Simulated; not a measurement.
# SnPb5Se6: further runs on a relaxed guess, part 3 of 4

The task, for SnPb5Se6: see whether it has a gap, which orbitals make up the states near it and how charge is shared, tighten the relaxation and compute its phonons.

DFT PBE, scalar-relativistic, plane waves, PAW. The steps go on from the part before.

### 4 Relaxing to 0.001 eV/Å, on the response runs' mesh and smearing

input.yaml

```yaml
crystal:
  lattice:
    - [4.3795442, 0.0, 0.0]
    - [0.0, 4.3795442, 0.0]
    - [0.0, 0.0, 18.5814228]
  atoms:
    - { symbol: Sn, position: [0.0, 0.0, 0.0] }
    - { symbol: Pb, position: [0.5, 0.5, 0.834572] }
    - { symbol: Pb, position: [0.0, 0.0, 0.667621] }
    - { symbol: Pb, position: [0.5, 0.5, 0.5] }
    - { symbol: Pb, position: [0.0, 0.0, 0.332379] }
    - { symbol: Pb, position: [0.5, 0.5, 0.165428] }
    - { symbol: Se, position: [0.0, 0.0, 0.836436] }
    - { symbol: Se, position: [0.5, 0.5, 0.667108] }
    - { symbol: Se, position: [0.0, 0.0, 0.5] }
    - { symbol: Se, position: [0.5, 0.5, 0.332892] }
    - { symbol: Se, position: [0.0, 0.0, 0.163564] }
    - { symbol: Se, position: [0.5, 0.5, 0.0] }
basis:
  ecutwfc: 420
kpoints:
  mp_grid: { grid: [8, 8, 2] }
hamiltonian:
  xc: pbe
scf:
  occupations: { method: gaussian, width: 0.01 }
output:
  forces: true
  stress: true
  eigenvalues: true
relax:
  adjacent_minimum: "off"
  f_tol: 0.001
  max_steps: 60
  cell: { stress_tol: 0.01 }
```

Started as:

```bash
dft run input.yaml --threads 4 --pin off --max-ram 8192MiB --backend cpu --events-out ev --progress --plain --runs-dir out
```

Standard output:

```text
Warning: RAYON_NUM_THREADS=4 ignored (pool sized by the plan → 4); use --threads N
Engine: dft, x86_64-unknown-linux-gnu
Pseudopotentials: kind: paw
Pseudopotential: Sn, paw, valence charge 14, recommended cutoff 420 eV (normal), Sn.paw
Pseudopotential: Pb, paw, valence charge 14, recommended cutoff 420 eV (normal), Pb.paw
Pseudopotential: Se, paw, valence charge 16, recommended cutoff 420 eV (normal), Se.paw
Functional definition: PBE
  parameter kappa = 0.804
  parameter beta = 0.06672455060314922
  exchange = pbe_x(kappa = kappa, mu = beta*pi^2/3)
  correlation = pbe_c(beta = beta)
Crystal: 12 atoms, lattice volume = 356.399 Å³
Basis set: ecut = 420 eV, 7063 PW (Γ), exchange–correlation on 60×60×250 points (8 copies of the dense FFT grid, shifted against one another)
Bands: 108, of which v1, the nominal top of the filled ones, is band 90 counted from 1 (89 counted from 0)
Symmetry: 16 space group operations
Space group: P4/mmm (ITA 123), of the structure as read, at distance tolerance 7.1e-5 Å
k-points: 30 of 128
Non-local potential: Sn, projectors of the file, l = 0: 2, l = 1: 2, l = 2: 2, l = 3: 2
Non-local potential: Pb, projectors of the file, l = 0: 2, l = 1: 2, l = 2: 2, l = 3: 2
Non-local potential: Se, projectors of the file, l = 0: 2, l = 1: 2, l = 2: 3, l = 3: 1
PAW form: soft (Blöchl's): semilocal exchange-correlation on the pseudo side does not see the compensation charge
PAW one-centre angular grid: Sn, 590 points (default); XC on 64 Gauss nodes
PAW one-centre angular grid: Pb, 590 points (default); XC on 64 Gauss nodes
PAW one-centre angular grid: Se, 590 points (default); XC on 64 Gauss nodes
Initial density: superposition of atomic densities (neutral atoms: chi_scale 0, normalization atom), corrected by the library's trained network
Initial wavefunctions: pseudopotential atomic-orbital guess
Functional: x = pbe(κ = 0.804, μ = 0.2195149727645171), c = pbe(β = 0.06672455060314922)
SCF iter   1: F=—  HF=-98377.245187 eV  |F-HF|=—  |Δ(HF+E_count)|=         —  Δρ=6.18e-4  dr2=1.87e-3  ethr=1.77e-3  ⟨swp⟩=6.1  Hψ=11979  notcnv=0  defer=11
preconditioner: auto → Resta (q_TF=auto, 2.435 Å⁻¹)  ε∞=3.1  [insulator: Δε(μ)=0.091 eV  Ē_g=14.716 eV  σ=0.010 eV  W_gap=1.00  n_scr=86 (ndim 8)  ℏωp=21.5 eV  f_vac=0.024  D(μ)=0.00/eV (n_scr^D=0)  ε∞_Penn≈3.1]
SCF iter   2: F=—  HF=-98377.239256 eV  |F-HF|=—  |Δ(HF+E_count)|=   5.93e-3  Δρ=4.49e-4  dr2=5.45e-4  ethr=1.04e-6  ⟨swp⟩=2.7  Hψ=6797  notcnv=0  defer=361
SCF iter   3: F=—  HF=-98377.239382 eV  |F-HF|=—  |Δ(HF+E_count)|=   1.26e-4  Δρ=2.23e-4  dr2=1.72e-4  ethr=3.03e-7  ⟨swp⟩=2.0  Hψ=5554  notcnv=0  defer=361
SCF iter   4: F=—  HF=-98377.239483 eV  |F-HF|=—  |Δ(HF+E_count)|=   1.01e-4  Δρ=7.73e-5  dr2=1.33e-4  ethr=9.54e-8  ⟨swp⟩=2.0  Hψ=4683  notcnv=0  defer=361
SCF iter   5: F=—  HF=-98377.239466 eV  |F-HF|=—  |Δ(HF+E_count)|=   1.77e-5  Δρ=3.89e-5  dr2=6.17e-6  ethr=7.39e-8  ⟨swp⟩=2.0  Hψ=3259  notcnv=0  defer=361
SCF iter   6: F=—  HF=-98377.239160 eV  |F-HF|=—  |Δ(HF+E_count)|=   3.05e-4  Δρ=1.18e-5  dr2=1.02e-6  ethr=3.43e-9  ⟨swp⟩=2.1  Hψ=4685  notcnv=0  defer=361
SCF iter   7: F=-98377.239161 eV  HF=-98377.239161 eV  |F-HF|=1.29e-7  |Δ(HF+E_count)|=   4.04e-7  Δρ=4.31e-6  dr2=5.94e-8  ethr=5.56e-11  ⟨swp⟩=8.6  Hψ=18809  notcnv=0
SCF 1 converged in 7 iterations: F = -98377.239161 eV  dr2 = 5.94e-8
relax step   1: F+E_penalty+E_count = -98377.23916100 eV  Δ(F+E_penalty+E_count) = +0.000e0 eV  max|allowed force component| = 3.793e-3 eV/Å  Δτ_max = 0.0000 Å  P = +0.014 GPa  Ω = 356.399 Å³  (7 SCF iters, dr2 threshold 1.00e-7 eV, accepted)
Crystal: 12 atoms, lattice volume = 356.572 Å³
Initial density: handed on by an earlier stage of this run
Initial wavefunctions: those handed on with the density
iter 1 solved again at ethr=4.97e-9 eV; its pass at ethr=3.10e-3 eV (dr2=8.95e-6 eV) is discarded
SCF iter   1: F=—  HF=-98377.239321 eV  |F-HF|=—  |Δ(HF+E_count)|=         —  Δρ=3.57e-5  dr2=6.34e-6  ethr=4.97e-9  ⟨swp⟩=3.1  Hψ=12900  notcnv=0
preconditioner: auto → Resta (q_TF=auto, 2.435 Å⁻¹)  ε∞=3.1  [insulator: Δε(μ)=0.083 eV  Ē_g=14.711 eV  σ=0.010 eV  W_gap=1.00  n_scr=86 (ndim 8)  ℏωp=21.5 eV  f_vac=0.025  D(μ)=0.00/eV (n_scr^D=0)  ε∞_Penn≈3.1]
SCF iter   2: F=—  HF=-98377.239157 eV  |F-HF|=—  |Δ(HF+E_count)|=   1.64e-4  Δρ=1.85e-5  dr2=1.48e-6  ethr=3.52e-9  ⟨swp⟩=2.0  Hψ=3613  notcnv=0
SCF iter   3: F=—  HF=-98377.239157 eV  |F-HF|=—  |Δ(HF+E_count)|=   7.39e-8  Δρ=7.54e-6  dr2=7.85e-7  ethr=8.24e-10  ⟨swp⟩=2.6  Hψ=5175  notcnv=0
SCF iter   4: F=—  HF=-98377.239157 eV  |F-HF|=—  |Δ(HF+E_count)|=   3.79e-8  Δρ=2.18e-6  dr2=1.21e-7  ethr=4.36e-10  ⟨swp⟩=2.0  Hψ=3605  notcnv=0
SCF iter   5: F=—  HF=-98377.239157 eV  |F-HF|=—  |Δ(HF+E_count)|=   4.57e-9  Δρ=1.21e-6  dr2=6.40e-9  ethr=6.73e-11  ⟨swp⟩=2.0  Hψ=3477  notcnv=0
SCF iter   6: F=-98377.239157 eV  HF=-98377.239157 eV  |F-HF|=5.09e-10  |Δ(HF+E_count)|=   2.10e-9  Δρ=3.64e-7  dr2=4.29e-10  ethr=1.00e-12  ⟨swp⟩=3.3  Hψ=12863  notcnv=0
SCF 2 converged in 6 iterations: F = -98377.239157 eV  dr2 = 4.29e-10
relax step   2: F+E_penalty+E_count = -98377.23915719 eV  Δ(F+E_penalty+E_count) = +3.809e-6 eV  max|allowed force component| = 1.007e-3 eV/Å  Δτ_max = 0.0015 Å  P = -0.009 GPa  Ω = 356.572 Å³  energy of the carried Pulay correction = -1.770e-5 eV  (6 SCF iters, dr2 threshold 8.99e-10 eV, accepted)
Crystal: 12 atoms, lattice volume = 356.510 Å³
iter 1 solved again at ethr=4.23e-10 eV; its pass at ethr=3.10e-3 eV (dr2=7.61e-7 eV) is discarded
SCF iter   1: F=—  HF=-98377.239329 eV  |F-HF|=—  |Δ(HF+E_count)|=         —  Δρ=6.85e-6  dr2=4.38e-7  ethr=4.23e-10  ⟨swp⟩=3.0  Hψ=12510  notcnv=0
preconditioner: auto → Resta (q_TF=auto, 2.435 Å⁻¹)  ε∞=3.1  [insulator: Δε(μ)=0.083 eV  Ē_g=14.712 eV  σ=0.010 eV  W_gap=1.00  n_scr=86 (ndim 8)  ℏωp=21.5 eV  f_vac=0.025  D(μ)=0.00/eV (n_scr^D=0)  ε∞_Penn≈3.1]
SCF iter   2: F=—  HF=-98377.239166 eV  |F-HF|=—  |Δ(HF+E_count)|=   1.63e-4  Δρ=3.42e-6  dr2=1.02e-7  ethr=2.43e-10  ⟨swp⟩=2.0  Hψ=3887  notcnv=0
SCF iter   3: F=—  HF=-98377.239166 eV  |F-HF|=—  |Δ(HF+E_count)|=   6.72e-9  Δρ=2.21e-6  dr2=4.36e-8  ethr=5.69e-11  ⟨swp⟩=1.9  Hψ=3497  notcnv=0
SCF iter   4: F=—  HF=-98377.239166 eV  |F-HF|=—  |Δ(HF+E_count)|=   1.14e-9  Δρ=6.27e-7  dr2=3.31e-9  ethr=2.42e-11  ⟨swp⟩=2.0  Hψ=3639  notcnv=0
SCF iter   5: F=—  HF=-98377.239166 eV  |F-HF|=—  |Δ(HF+E_count)|=  9.31e-10  Δρ=2.60e-7  dr2=3.49e-10  ethr=1.84e-12  ⟨swp⟩=2.0  Hψ=5940  notcnv=0
SCF iter   6: F=-98377.239166 eV  HF=-98377.239166 eV  |F-HF|=4.37e-11  |Δ(HF+E_count)|=  1.60e-10  Δρ=1.17e-7  dr2=3.63e-11  ethr=1.00e-12  ⟨swp⟩=5.0  Hψ=11735  notcnv=0
SCF 3 converged in 6 iterations: F = -98377.239166 eV  dr2 = 3.63e-11
relax step   3: F+E_penalty+E_count = -98377.23916580 eV  Δ(F+E_penalty+E_count) = -8.609e-6 eV  max|allowed force component| = 4.038e-4 eV/Å  Δτ_max = 0.0003 Å  P = -0.001 GPa  Ω = 356.510 Å³  energy of the carried Pulay correction = -1.136e-5 eV  (6 SCF iters, dr2 threshold 6.33e-11 eV, accepted)
Initial wavefunctions: pseudopotential atomic-orbital guess (no wavefunctions were taken with the density)
iter 1 solved again at ethr=9.40e-8 eV; its pass at ethr=3.10e-3 eV (dr2=1.69e-4 eV) is discarded
SCF iter   1: F=—  HF=-98377.239486 eV  |F-HF|=—  |Δ(HF+E_count)|=         —  Δρ=6.12e-7  dr2=5.33e-10  ethr=9.40e-8  ⟨swp⟩=3.7  Hψ=21762  notcnv=0
eigensolver tolerance schedule: the retry pair's looser diagonalisation over-reported the residual by 317212.52 of it (diagonalisation noise at an unbounded share of the residual, at the tolerance the schedule requests for it); recorded, not acted on — ethr = c·dr2/N_el stays at c = 1.0e-1
SCF iter   2: F=—  HF=-98377.239174 eV  |F-HF|=—  |Δ(HF+E_count)|=   3.12e-4  Δρ=3.35e-7  dr2=1.85e-10  ethr=1.00e-12  ⟨swp⟩=4.1  Hψ=9101  notcnv=0
SCF iter   3: F=—  HF=-98377.239174 eV  |F-HF|=—  |Δ(HF+E_count)|=    0.00e0  Δρ=2.33e-7  dr2=8.10e-11  ethr=1.00e-12  ⟨swp⟩=1.0  Hψ=3240  notcnv=0
SCF iter   4: F=—  HF=-98377.239174 eV  |F-HF|=—  |Δ(HF+E_count)|=  1.46e-11  Δρ=4.96e-8  dr2=4.93e-12  ethr=1.00e-12  ⟨swp⟩=1.0  Hψ=3240  notcnv=0
SCF iter   5: F=-98377.239174 eV  HF=-98377.239174 eV  |F-HF|=2.91e-11  |Δ(HF+E_count)|=  4.37e-11  Δρ=1.74e-8  dr2=2.10e-12  ethr=1.00e-12  ⟨swp⟩=6.2  Hψ=13280  notcnv=0
SCF 4 converged in 5 iterations: F = -98377.239174 eV  dr2 = 2.10e-12
relax step   4: F+E_penalty+E_count = -98377.23917351 eV  Δ(F+E_penalty+E_count) = -7.710e-6 eV  max|allowed force component| = 4.046e-4 eV/Å  Δτ_max = 0.0000 Å  P = -0.001 GPa  Ω = 356.510 Å³  stress off target by 8.42e-4 GPa  SCF on the basis re-selected at this cell (its energy is not comparable with the rows above)  (5 SCF iters)
basis re-selected at this cell: Δ(F+E_penalty+E_count) = -7.710e-6 eV, ΔP = -0.000 GPa vs the last step (what re-selecting the basis moved, of the pressure what is left beyond the Pulay correction that the steps carried, after the strain that the cell walked since its last selection, with what the two solves' SCF thresholds leave and, on support functions, any second-order correction that the steps lacked; it is no measure of the basis error at this ecutwfc). This SCF's stress stands 8.42e-4 GPa from its target on what of the cell is left free (relax.cell.stress_tol is 1.00e-2 GPa) and its largest allowed force component is 4.05e-4 eV/Å (relax.f_tol is 1.00e-3 eV/Å): within both
SCF converged after 5 iterations
Free energy (F): -98377.239174 eV
Harris-Foulkes:  -98377.239174 eV  (|F-HF|=2.91e-11)
Internal energy: -98377.239174 eV  (E = F + TS)
E sigma→0 (E₀):  -98377.239174 eV
Fermi energy:    8.643595 eV
--- Per-component energies (eV) ---
  E_band       = -2700.283968
  E_kinetic    = 2327.268098
  E_local      = -21396.347301  (includes V_loc(G=0)·N_el)
  E_nonlocal   = -1858.292619
  E_hartree    = 10132.584375
  E_xc         = -2113.603070
  E_vxc        = -1348.235599  (∫ρ·V_xc dr)
  E_paw        = -67616.973334  (= ΣΔE_a)
  E_vpaw       = -689.841873  (= ΣTr[D̂ρ^β])
  E_aug_tail   = -0.003324  (compensation charges beyond the density's cutoff)
  E_ewald      = -17851.871999
  E_smearing   = -0.000000  (= −TS)
  E_closure    = -0.000000  (closes the sum)
  Σ components = -98377.239174   (vs F -98377.239174, Δ=0.00e0)
--- Forces (eV/Å), atoms counted from 1 ---
  atom   1  Sn     0.00000000    -0.00000000     0.00000000
  atom   2  Pb     0.00000000     0.00000000     0.00015641
  atom   3  Pb     0.00000000     0.00000000    -0.00010356
  atom   4  Pb     0.00000000     0.00000000     0.00000000
  atom   5  Pb     0.00000000     0.00000000     0.00010356
  atom   6  Pb     0.00000000     0.00000000    -0.00015641
  atom   7  Se     0.00000000     0.00000000     0.00040457
  atom   8  Se     0.00000000     0.00000000    -0.00005458
  atom   9  Se     0.00000000     0.00000000     0.00000000
  atom  10  Se     0.00000000     0.00000000     0.00005458
  atom  11  Se     0.00000000     0.00000000    -0.00040457
  atom  12  Se    -0.00000000    -0.00000000     0.00000000
  max |Σ_I F_I| component: 8.13e-28 eV/Å
--- Stress (GPa, compression-positive) ---
       -0.000498       0.000000       0.000000
        0.000000      -0.000498       0.000000
        0.000000       0.000000      -0.000842
  P = ⅓ Tr σ = -0.0006 GPa (-0.006 kbar)
--- Band table (eV; the first three rows and the last of 30) ---
  k-point 0: bands = ["-38.8467", "-38.8456", "-38.8382", "-38.8382", "-38.8376", "-38.7847", "-38.7847", "-38.7815", "-38.7815", "-38.7815", "-38.7815", "-38.7794", "-38.7794", "-38.7774", "-38.7774", "-38.7570", "-38.7570", "-38.7558", "-38.7558", "-38.7550", "-38.7550", "-38.7540", "-38.7540", "-38.7540", "-38.7540", "-38.7486", "-38.7473", "-38.7462", "-38.7462", "-38.7452", "-13.0450", "-13.0443", "-13.0350", "-13.0350", "-13.0339", "-8.5604", "-8.5381", "-8.5041", "-8.4918", "-8.4909", "-8.4857", "-8.4753", "-8.4752", "-8.4732", "-8.4732", "-8.4705", "-8.4696", "-8.4694", "-8.4694", "-8.4684", "-8.4614", "-8.4538", "-8.4536", "-8.4460", "-8.4460", "-8.4442", "-8.4442", "-8.4398", "-8.4305", "-8.4305", "-4.9416", "-4.7001", "-4.6729", "-4.0935", "-4.0461", "-3.6974", "0.8830", "0.9412", "1.1675", "1.3361", "1.7088", "2.6526", "3.6392", "5.2974", "5.3084", "5.3084", "5.4596", "5.5907", "5.5907", "5.6095", "5.6095", "6.2214", "6.2214", "6.2661", "6.2661", "6.6055", "6.6076", "6.6076", "7.5728", "7.6049", "10.2660", "10.3954", "12.0772", "12.0837", "12.1698", "12.4487", "12.5611", "12.6197", "12.6197", "12.8716", "12.8716", "12.8910", "12.9354", "12.9354", "13.3012", "13.3012", "13.3090", "13.3090"]
  k-point 1: bands = ["-38.8467", "-38.8456", "-38.8382", "-38.8382", "-38.8376", "-38.7847", "-38.7847", "-38.7815", "-38.7815", "-38.7815", "-38.7815", "-38.7794", "-38.7794", "-38.7774", "-38.7774", "-38.7570", "-38.7570", "-38.7558", "-38.7558", "-38.7550", "-38.7550", "-38.7540", "-38.7540", "-38.7540", "-38.7540", "-38.7486", "-38.7473", "-38.7462", "-38.7462", "-38.7452", "-13.0450", "-13.0443", "-13.0350", "-13.0350", "-13.0339", "-8.5592", "-8.5409", "-8.4985", "-8.4918", "-8.4909", "-8.4904", "-8.4753", "-8.4752", "-8.4732", "-8.4732", "-8.4705", "-8.4696", "-8.4693", "-8.4693", "-8.4677", "-8.4614", "-8.4538", "-8.4536", "-8.4462", "-8.4462", "-8.4440", "-8.4440", "-8.4398", "-8.4305", "-8.4305", "-4.8885", "-4.8636", "-4.4152", "-4.3815", "-3.8030", "-3.7997", "0.9335", "0.9934", "1.0170", "1.3455", "1.7518", "2.6150", "4.1050", "4.2190", "5.3681", "5.3681", "5.4027", "5.4027", "5.9075", "5.9075", "5.9111", "5.9111", "6.4919", "6.4919", "6.5224", "6.5224", "6.7775", "6.8732", "6.9693", "7.0319", "10.6301", "10.7103", "11.7754", "11.7898", "12.1198", "12.2815", "12.6325", "12.6325", "12.8899", "12.8899", "12.9176", "12.9973", "12.9973", "13.0219", "13.0219", "13.0244", "13.4970", "13.5848"]
  k-point 2: bands = ["-38.8467", "-38.8456", "-38.8382", "-38.8382", "-38.8376", "-38.7847", "-38.7847", "-38.7815", "-38.7815", "-38.7815", "-38.7815", "-38.7794", "-38.7794", "-38.7774", "-38.7774", "-38.7570", "-38.7570", "-38.7558", "-38.7558", "-38.7549", "-38.7549", "-38.7540", "-38.7540", "-38.7540", "-38.7540", "-38.7486", "-38.7473", "-38.7462", "-38.7462", "-38.7452", "-13.0446", "-13.0429", "-13.0354", "-13.0350", "-13.0346", "-8.5534", "-8.5324", "-8.5007", "-8.4884", "-8.4878", "-8.4840", "-8.4743", "-8.4742", "-8.4740", "-8.4732", "-8.4719", "-8.4709", "-8.4700", "-8.4700", "-8.4672", "-8.4575", "-8.4564", "-8.4559", "-8.4473", "-8.4461", "-8.4459", "-8.4452", "-8.4407", "-8.4327", "-8.4307", "-4.8689", "-4.6360", "-4.6111", "-4.0585", "-4.0162", "-3.6915", "0.6883", "0.7492", "0.9667", "1.1240", "1.4894", "2.4084", "3.7377", "5.2989", "5.3519", "5.4308", "5.5486", "5.7082", "5.7306", "5.8995", "5.9736", "6.3284", "6.3679", "6.3943", "6.4366", "6.4900", "6.6966", "6.8477", "7.5663", "7.6280", "10.1929", "10.2956", "11.7050", "11.7999", "11.9866", "12.0737", "12.1149", "12.1317", "12.2296", "12.3422", "12.3580", "12.4571", "12.5065", "12.7725", "12.7898", "12.8099", "13.2661", "13.3211"]
  k-point 29: bands = ["-38.8468", "-38.8455", "-38.8382", "-38.8382", "-38.8375", "-38.7847", "-38.7847", "-38.7815", "-38.7815", "-38.7815", "-38.7815", "-38.7795", "-38.7795", "-38.7773", "-38.7773", "-38.7570", "-38.7570", "-38.7558", "-38.7558", "-38.7548", "-38.7548", "-38.7540", "-38.7540", "-38.7540", "-38.7540", "-38.7485", "-38.7473", "-38.7462", "-38.7462", "-38.7451", "-13.0484", "-13.0372", "-13.0372", "-13.0367", "-13.0300", "-8.5697", "-8.5588", "-8.5567", "-8.5469", "-8.5324", "-8.4865", "-8.4865", "-8.4801", "-8.4801", "-8.4704", "-8.4662", "-8.4603", "-8.4585", "-8.4535", "-8.4535", "-8.4487", "-8.4487", "-8.4436", "-8.4436", "-8.4433", "-8.4333", "-8.4333", "-8.4297", "-8.4297", "-8.4160", "-3.7930", "-3.6802", "-3.6680", "-3.6615", "-3.6463", "-3.6380", "0.4481", "0.5522", "0.8339", "0.8450", "0.8571", "2.1891", "3.7131", "3.7131", "3.7405", "3.7405", "4.3547", "4.3547", "4.3598", "4.3598", "5.1420", "5.1420", "5.1826", "5.1826", "5.6819", "5.7459", "5.7716", "5.8527", "7.5996", "7.6608", "10.1507", "10.2495", "12.2748", "12.2748", "12.3168", "12.3168", "12.7797", "12.8222", "12.8785", "12.9455", "13.1989", "13.1989", "13.2384", "13.2384", "13.8711", "13.8711", "14.0107", "14.0107"]
--- Relaxed structure (3 steps of the walk, 3 accepted, 1 SCFs on fresh bases) ---
  F+E_penalty+E_count = -98377.23917351 eV   max|allowed force component| = 4.046e-4 eV/Å   (the final SCF, on the basis selected at the relaxed cell)
  cell:  # Å, volume = 356.5099 Å³
    - [4.3799260623841345, -9.294238914877397e-36, 0.0]
    - [-9.294238914877397e-36, 4.3799260623841345, 0.0]
    - [0.0, 0.0, 18.58395188645561]
  atoms:
    - { symbol: Sn, position: [-1.4573587322124502e-37, 7.417501614502886e-38, -9.72478609554686e-22] }
    - { symbol: Pb, position: [0.5, 0.5, 0.8345889159856159] }
    - { symbol: Pb, position: [7.379896866400715e-37, -9.492053517239845e-38, 0.6675487880397976] }
    - { symbol: Pb, position: [0.5, 0.5, 0.5] }
    - { symbol: Pb, position: [-3.067792554283186e-37, -9.492053517239845e-38, 0.3324512119602024] }
    - { symbol: Pb, position: [0.5, 0.5, 0.16541108401438404] }
    - { symbol: Se, position: [5.3552376573353786e-36, 7.954312888526467e-38, 0.8364556590237417] }
    - { symbol: Se, position: [0.5, 0.5, 0.6670383338151202] }
    - { symbol: Se, position: [2.067562172606441e-38, -9.492053517239845e-38, 0.5] }
    - { symbol: Se, position: [0.5, 0.5, 0.33296166618487977] }
    - { symbol: Se, position: [5.341817375484789e-36, 7.954312888526467e-38, 0.16354434097625825] }
    - { symbol: Se, position: [0.5, 0.5, -9.72478609554686e-22] }
```

Wall time 65 s (4 threads of Intel Xeon Platinum 8375C at 2.90GHz (Ice Lake), shared host); peak memory 1.6 GiB.

Step by step:

| step | E - E(step 1) (eV/cell) | largest force component (eV/Å) | pressure (GPa) | volume (Å³) |
| --- | --- | --- | --- | --- |
| 1 | 0.0000 | 0.0038 | 0.01 | 356.40 |
| 2 | 0.0000 | 0.0010 | -0.01 | 356.57 |
| 3 | 0.0000 | 0.0004 | 0.00 | 356.51 |
| 4 | 0.0000 | 0.0004 | 0.00 | 356.51 |

Step 1 is the start. Step 4 repeats the geometry before it on a plane-wave basis chosen anew for that cell, so its energy need not be comparable with the rows above.

|  | before | after | change |
| --- | --- | --- | --- |
| a (Å) | 4.380 | 4.380 | 0.0 % |
| b (Å) | 4.380 | 4.380 | 0.0 % |
| c (Å) | 18.581 | 18.584 | 0.0 % |
| volume (Å³/atom) | 29.70 | 29.71 | 0.0 % |
| shortest distance (Å) | 3.039 | 3.039 | 0.0 % |
| space group (0.01 Å) | P4/mmm | P4/mmm | same |

The run keeps the 16 symmetry operations of the start, so it could not have lowered the symmetry.

(Continued in part 4 of 4.)
